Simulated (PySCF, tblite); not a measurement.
# C2H8OSi: metal-cation adducts, part 2 of 3

tblite 0.8.0 and PySCF 2.14.0. Atoms count from 0.

### Step 8. Geometry optimisation at PBE0-D3(BJ)/def2-SVP

This step treats C₂H₈CuOSi+, `C[SiH](C)O.[Cu+]`.

The job: settings as JSON, then the geometry in Å.

```
{"job": {"xc": "PBE0", "basis": "def2-SVP", "d3": "d3bj", "grid": 1, "kind": "geom"}, "charge": 1, "multiplicity": 1}
C     -1.491450     0.710684     0.122983
Si    -0.041135    -0.276682    -0.578071
C      1.653574     0.203305     0.106022
O     -0.311305    -1.945484    -0.085441
H     -1.438336     1.749544    -0.188050
H     -1.501826     0.707503     1.211880
H     -2.449544     0.323008    -0.215322
H     -0.095473    -0.615485    -2.005737
H      2.434094    -0.477553    -0.225324
H      1.669519     0.215522     1.194566
H      1.936024     1.198412    -0.223461
H     -0.370676    -2.089536     0.863074
Cu    -0.471820    -3.496674    -1.175553
```

The program printed:

```text
step   0  E = -2085.10419653  max force = 0.018809
step   1  E = -2085.10744966  max force = 0.007275
step   2  E = -2085.10819158  max force = 0.002931
step   3  E = -2085.10826768  max force = 0.000981
step   4  E = -2085.10828204  max force = 0.000294
optimisation converged
```

It took 38 s on 1 thread of Arm Neoverse V1, shared host; peak memory 0.57 GiB.

Step by step:

| step | energy from step 0 (eV) | largest force component (eV/Å) |
| --- | --- | --- |
| 0 | 0.0000 | 0.9672 |
| 1 | -0.0885 | 0.3741 |
| 2 | -0.1087 | 0.1507 |
| 3 | -0.1108 | 0.0504 |
| 4 | -0.1112 | 0.0151 |

Distances of close pairs at the start and the end, largest changes first:

| bond | before (Å) | after (Å) | change (Å) |
| --- | --- | --- | --- |
| Si1–C2 | 1.890 | 1.850 | -0.039 |
| C0–Si1 | 1.889 | 1.850 | -0.039 |
| Si1–H7 | 1.468 | 1.494 | +0.026 |
| C2–H10 | 1.086 | 1.102 | +0.017 |
| C0–H4 | 1.086 | 1.102 | +0.017 |
| C2–H8 | 1.087 | 1.100 | +0.013 |
| C2–H9 | 1.089 | 1.101 | +0.013 |
| C0–H5 | 1.089 | 1.102 | +0.013 |

The next job starts from the end point, and lists it.

| at the end point | value |
| --- | --- |
| rotational constants (GHz, main isotopes) | 4.987, 1.133, 0.995 |

### Step 9. Single point (C₂H₈CuOSi+): wB97X-D3(BJ)/def2-TZVP

Geometry: PBE0-D3(BJ)/def2-SVP.

The job: settings as JSON, then the geometry in Å.

```
{"job": {"kind": "sp", "xc": "wB97X", "basis": "def2-TZVP", "d3": "d3bj", "grid": 2}, "charge": 1, "multiplicity": 1}
C     -1.566358     0.547239    -0.091296
Si     0.006280    -0.339138    -0.496047
C      1.547004     0.379877     0.233545
O     -0.141712    -2.000404     0.086257
H     -1.526577     1.574234    -0.489705
H     -1.716552     0.626651     0.997189
H     -2.443110     0.049121    -0.531189
H      0.140890    -0.667866    -1.947302
H      2.432085    -0.227704    -0.007756
H      1.473287     0.474279     1.328508
H      1.713034     1.391408    -0.171560
H     -0.225679    -2.142501     1.038701
Cu    -0.169761    -3.458626    -1.145791
```

The program printed:

```text
coarse grid: 49168 points
cycle   1  E = -2085.8218237679  dE =  3.962e-01  |g| = 2.159e+00  |ddm| = 2.545e+00
cycle   2  E = -2085.1921440481  dE =  6.297e-01  |g| = 3.753e+00  |ddm| = 1.509e+00
cycle   3  E = -2086.2218208043  dE = -1.030e+00  |g| = 2.324e-01  |ddm| = 8.719e-01
cycle   4  E = -2086.2278074572  dE = -5.987e-03  |g| = 5.652e-02  |ddm| = 1.208e-01
cycle   5  E = -2086.2283538197  dE = -5.464e-04  |g| = 2.121e-02  |ddm| = 3.711e-02
cycle   6  E = -2086.2284744292  dE = -1.206e-04  |g| = 6.676e-03  |ddm| = 2.110e-02
cycle   7  E = -2086.2284992107  dE = -2.478e-05  |g| = 3.965e-03  |ddm| = 9.297e-03
cycle   8  E = -2086.2285137336  dE = -1.452e-05  |g| = 1.777e-03  |ddm| = 1.044e-02
cycle   9  E = -2086.2285183034  dE = -4.570e-06  |g| = 5.133e-04  |ddm| = 8.277e-03
final grid: 101568 points
cycle  10  E = -2086.2284965347  dE = -3.088e-07  |g| = 3.263e-04  |ddm| = 1.576e-03
cycle  11  E = -2086.2284966521  dE = -1.174e-07  |g| = 2.086e-04  |ddm| = 8.567e-04
cycle  12  E = -2086.2284966957  dE = -4.364e-08  |g| = 1.449e-04  |ddm| = 4.177e-04
cycle  13  E = -2086.2284967413  dE = -4.557e-08  |g| = 1.356e-04  |ddm| = 8.236e-04
cycle  14  E = -2086.2284967472  dE = -5.905e-09  |g| = 3.372e-05  |ddm| = 2.638e-04
converged SCF energy = -2086.2284967472
```

Wall time 24 s (1 thread of Arm Neoverse V1, shared host); peak memory 1 GiB.

### Step 10. Optimising the geometry with GFN2-xTB

This step treats C2H8LiOSi+, `C[SiH](C)O.[Li+]`.

The job: settings as JSON, then the geometry in Å.

```
{"job": {"kind": "relax", "xc": "GFN2-xTB", "basis": "xTB"}, "charge": 1, "multiplicity": 1}
C     -1.420500     0.719800     0.126100
Si    -0.075600    -0.366500    -0.543500
C      1.613400     0.219500     0.112800
O     -0.326600    -1.963700    -0.132500
H     -1.304000     1.759400    -0.203400
H     -1.461400     0.741500     1.224500
H     -2.421500     0.384300    -0.226700
H     -0.063100    -0.361700    -2.006700
H      2.418600    -0.433800    -0.240500
H      1.615700     0.246400     1.216400
H      1.796400     1.244400    -0.255100
H     -0.366100    -2.190700     0.826000
Li    -0.480600    -3.755600    -1.075600
```

The program printed:

```text
step      E/eV     max force
  0    -383.51041    2.118
  1    -383.62922    1.205
  2    -383.68438    0.597
  3    -383.71885    0.525
  4    -383.74746    0.542
  5    -383.76824    0.633
  6    -383.78541    0.595
  7    -383.79788    0.342
  8    -383.80515    0.462
  9    -383.81326    0.422
 10    -383.81868    0.245
 11    -383.82147    0.136
 12    -383.82398    0.137
 13    -383.82652    0.197
 14    -383.82971    0.237
 15    -383.83365    0.209
 16    -383.83757    0.163
 17    -383.84071    0.135
 18    -383.84262    0.119
 19    -383.84363    0.096
 20    -383.84418    0.060
 21    -383.84451    0.058
 22    -383.84484    0.063
 23    -383.84524    0.080
 24    -383.84562    0.061
 25    -383.84594    0.050
 26    -383.84624    0.067
 27    -383.84656    0.072
 28    -383.84685    0.049
 29    -383.84702    0.030
 30    -383.84710    0.025
 31    -383.84720    0.041
 32    -383.84738    0.059
 33    -383.84766    0.059
 34    -383.84797    0.050
 35    -383.84822    0.038
 36    -383.84839    0.044
 37    -383.84854    0.049
 38    -383.84867    0.031
 39    -383.84874    0.018
 40    -383.84878    0.017
 41    -383.84882    0.026
 42    -383.84885    0.023
 43    -383.84887    0.011
 44    -383.84888    0.007
```

Relaxation path: (not every step is listed)

| step | energy from step 0 (eV) | largest force (eV/Å) |
| --- | --- | --- |
| 0 | 0.0000 | 2.1180 |
| 1 | -0.1188 | 1.2049 |
| 2 | -0.1740 | 0.5973 |
| 3 | -0.2084 | 0.5249 |
| 4 | -0.2371 | 0.5423 |
| 5 | -0.2578 | 0.6326 |
| 6 | -0.2750 | 0.5950 |
| 7 | -0.2875 | 0.3416 |
| 8 | -0.2947 | 0.4622 |
| 11 | -0.3111 | 0.1364 |
| 14 | -0.3193 | 0.2372 |
| 17 | -0.3303 | 0.1347 |
| 20 | -0.3338 | 0.0595 |
| 23 | -0.3348 | 0.0797 |
| 26 | -0.3358 | 0.0671 |
| 29 | -0.3366 | 0.0297 |
| 32 | -0.3370 | 0.0594 |
| 35 | -0.3378 | 0.0379 |
| 38 | -0.3383 | 0.0308 |
| 39 | -0.3383 | 0.0181 |
| 40 | -0.3384 | 0.0168 |
| 41 | -0.3384 | 0.0257 |
| 42 | -0.3384 | 0.0230 |
| 43 | -0.3385 | 0.0108 |
| 44 | -0.3385 | 0.0068 |

Close pairs (by a distance rule), those that changed most:

| bond | before (Å) | after (Å) | change (Å) |
| --- | --- | --- | --- |
| O3–Li12 | 2.031 | 1.749 | -0.282 |
| Si1–O3 | 1.668 | 1.753 | +0.085 |
| C0–Si1 | 1.854 | 1.891 | +0.037 |
| C0–H6 | 1.113 | 1.088 | -0.026 |
| O3–H11 | 0.986 | 0.962 | -0.024 |
| C2–H10 | 1.104 | 1.085 | -0.019 |
| C2–H9 | 1.104 | 1.088 | -0.015 |
| Si1–C2 | 1.904 | 1.891 | -0.013 |

The end geometry stands in the next job.

### Step 11. Harmonic vibrations with GFN2-xTB

The job: settings as JSON, then the geometry in Å.

```
{"job": {"kind": "ir", "xc": "GFN2-xTB", "basis": "xTB"}, "charge": 1, "multiplicity": 1}
C     -1.491843     0.685668     0.127770
Si    -0.041640    -0.284771    -0.601585
C      1.647565     0.181382     0.109888
O     -0.307380    -1.956843    -0.147951
H     -1.447058     1.726306    -0.175505
H     -1.492311     0.674237     1.216233
H     -2.449478     0.293770    -0.206983
H     -0.081861    -0.517177    -2.052866
H      2.425689    -0.503795    -0.219056
H      1.651175     0.188182     1.198329
H      1.937110     1.176066    -0.212225
H     -0.351480    -1.960102     0.813188
Li    -0.473845    -3.459663    -1.027458
```

The program printed:

```text
mode    cm-1     km/mol
  1      36.3     22.61
  2      96.8      0.31
  3     106.8     11.17
  4     125.9     26.94
  5     168.2     10.26
  6     181.7      1.29
  7     238.4     38.56
  8     450.4    187.84
  9     475.0     56.06
 10     580.3    278.52
 11     584.0    120.60
 12     646.5     30.85
 13     704.3     39.52
 14     768.9      0.27
 15     784.9      0.05
 16     833.6    120.19
 17     840.6    261.42
 18     846.9    198.29
 19    1027.5    233.57
 20    1373.5     49.21
 21    1376.6     19.03
 22    1444.4      0.12
 23    1449.6      7.90
 24    1456.6      0.62
 25    1460.8      8.38
 26    2177.3    291.05
 27    3013.4      7.73
 28    3017.1     12.16
 29    3021.9     18.13
 30    3027.1      6.24
 31    3063.1      3.27
 32    3066.1      4.85
 33    3538.7     16.45
ZPE 251.115  H(298)-E 277.464  G(298)-E 165.614 kJ/mol  S 375.15 J/(mol K)
```

The strongest bands and the atoms that carry them (share of the mass-weighted mode):

| cm⁻¹ | km/mol | atoms |
| --- | --- | --- |
| 450 | 187.8 | H11 66 %, O3 27 % |
| 580 | 278.5 | O3 62 %, Li12 15 %, Si1 14 % |
| 584 | 120.6 | H7 83 % |
| 834 | 120.2 | H9 23 %, H5 22 %, H6 12 %, H8 12 % |
| 841 | 261.4 | Si1 30 %, H8 17 %, H6 17 %, C2 12 % |
| 847 | 198.3 | H4 21 %, H10 21 % |
| 1028 | 233.6 | H11 90 % |
| 2177 | 291.1 | H7 97 % |

### Step 12. Optimising the geometry at PBE0-D3(BJ)/def2-SVP

This step treats C2H8LiOSi+, `C[SiH](C)O.[Li+]`.

The job, as its differences from that of step 11:

```diff
@@ -1,2 +1,2 @@
-{"job": {"kind": "ir", "xc": "GFN2-xTB", "basis": "xTB"}, "charge": 1, "multiplicity": 1}
+{"job": {"xc": "PBE0", "basis": "def2-SVP", "d3": "d3bj", "grid": 1, "kind": "geom"}, "charge": 1, "multiplicity": 1}
 C     -1.491843     0.685668     0.127770
```

The program printed:

```text
step   0  E = -452.62864688  max force = 0.016564
step   1  E = -452.63270320  max force = 0.004685
step   2  E = -452.63328079  max force = 0.002115
step   3  E = -452.63337131  max force = 0.001759
step   4  E = -452.63340132  max force = 0.000848
step   5  E = -452.63344217  max force = 0.001304
step   6  E = -452.63348218  max force = 0.001292
step   7  E = -452.63351889  max force = 0.001258
step   8  E = -452.63353454  max force = 0.000549
step   9  E = -452.63353836  max force = 0.000128
optimisation converged
```

Wall time 38 s (1 thread of Arm Neoverse V1, shared host).

The steps of the relaxation:

| step | energy from step 0 (eV) | largest force component (eV/Å) |
| --- | --- | --- |
| 0 | 0.0000 | 0.8518 |
| 1 | -0.1104 | 0.2409 |
| 2 | -0.1261 | 0.1088 |
| 3 | -0.1286 | 0.0905 |
| 4 | -0.1294 | 0.0436 |
| 5 | -0.1305 | 0.0671 |
| 6 | -0.1316 | 0.0664 |
| 7 | -0.1326 | 0.0647 |
| 8 | -0.1330 | 0.0282 |
| 9 | -0.1331 | 0.0066 |

Close pairs (by a distance rule), those that changed most:

| bond | before (Å) | after (Å) | change (Å) |
| --- | --- | --- | --- |
| Si1–C2 | 1.891 | 1.851 | -0.040 |
| C0–Si1 | 1.891 | 1.852 | -0.040 |
| O3–Li12 | 1.749 | 1.788 | +0.039 |
| Si1–H7 | 1.470 | 1.499 | +0.029 |
| C0–H4 | 1.085 | 1.102 | +0.017 |
| C2–H10 | 1.085 | 1.102 | +0.017 |
| C2–H9 | 1.088 | 1.102 | +0.013 |
| C0–H5 | 1.089 | 1.102 | +0.013 |

The end geometry stands in the next job.

| at the end point | value |
| --- | --- |
| point group (found at 0.08 Å tolerance) | Cs |
| rotational constants (GHz, main isotopes) | 5.130, 3.431, 2.394 |

### Step 13. Single point (C₂H₈LiOSi+): wB97X-D3(BJ)/def2-TZVP

Geometry: PBE0-D3(BJ)/def2-SVP.

The job: settings as JSON, then the geometry in Å.

```
{"job": {"kind": "sp", "xc": "wB97X", "basis": "def2-TZVP", "d3": "d3bj", "grid": 2}, "charge": 1, "multiplicity": 1}
C     -1.474237     0.673458     0.086128
Si    -0.053310    -0.370091    -0.480370
C      1.618213     0.226437     0.045988
O     -0.278671    -2.014152     0.100061
H     -1.392228     1.678496    -0.359120
H     -1.466874     0.801318     1.180388
H     -2.446225     0.252705    -0.211280
H     -0.121745    -0.697251    -1.942045
H      2.421911    -0.455387    -0.269309
H      1.671540     0.349609     1.139586
H      1.817884     1.213277    -0.402341
H     -0.274960    -2.112961     1.061973
Li    -0.496405    -3.295919    -1.127967
```

The program printed:

```text
coarse grid: 10920 points
cycle   1  E = -453.2589908616  dE =  3.769e-01  |g| = 6.704e-01  |ddm| = 2.369e+00
cycle   2  E = -453.2683774901  dE = -9.387e-03  |g| = 6.849e-01  |ddm| = 6.192e-01
cycle   3  E = -453.3442472569  dE = -7.587e-02  |g| = 5.713e-02  |ddm| = 3.042e-01
cycle   4  E = -453.3449863164  dE = -7.391e-04  |g| = 2.137e-02  |ddm| = 5.497e-02
cycle   5  E = -453.3450955964  dE = -1.093e-04  |g| = 3.648e-03  |ddm| = 1.849e-02
cycle   6  E = -453.3450999145  dE = -4.318e-06  |g| = 8.475e-04  |ddm| = 4.342e-03
final grid: 99376 points
cycle   7  E = -453.3381265745  dE = -1.296e-04  |g| = 3.855e-03  |ddm| = 2.603e-02
cycle   8  E = -453.3381288886  dE = -2.314e-06  |g| = 1.917e-03  |ddm| = 3.499e-03
cycle   9  E = -453.3381296314  dE = -7.428e-07  |g| = 5.227e-04  |ddm| = 1.258e-03
cycle  10  E = -453.3381296938  dE = -6.240e-08  |g| = 1.617e-04  |ddm| = 4.153e-04
cycle  11  E = -453.3381296983  dE = -4.424e-09  |g| = 4.542e-05  |ddm| = 9.464e-05
converged SCF energy = -453.3381296983
```

Run time: 7.7 s. Hardware: 1 thread of Arm Neoverse V1, shared host; peak memory 0.9 GiB.

[end of part 2 of 3]
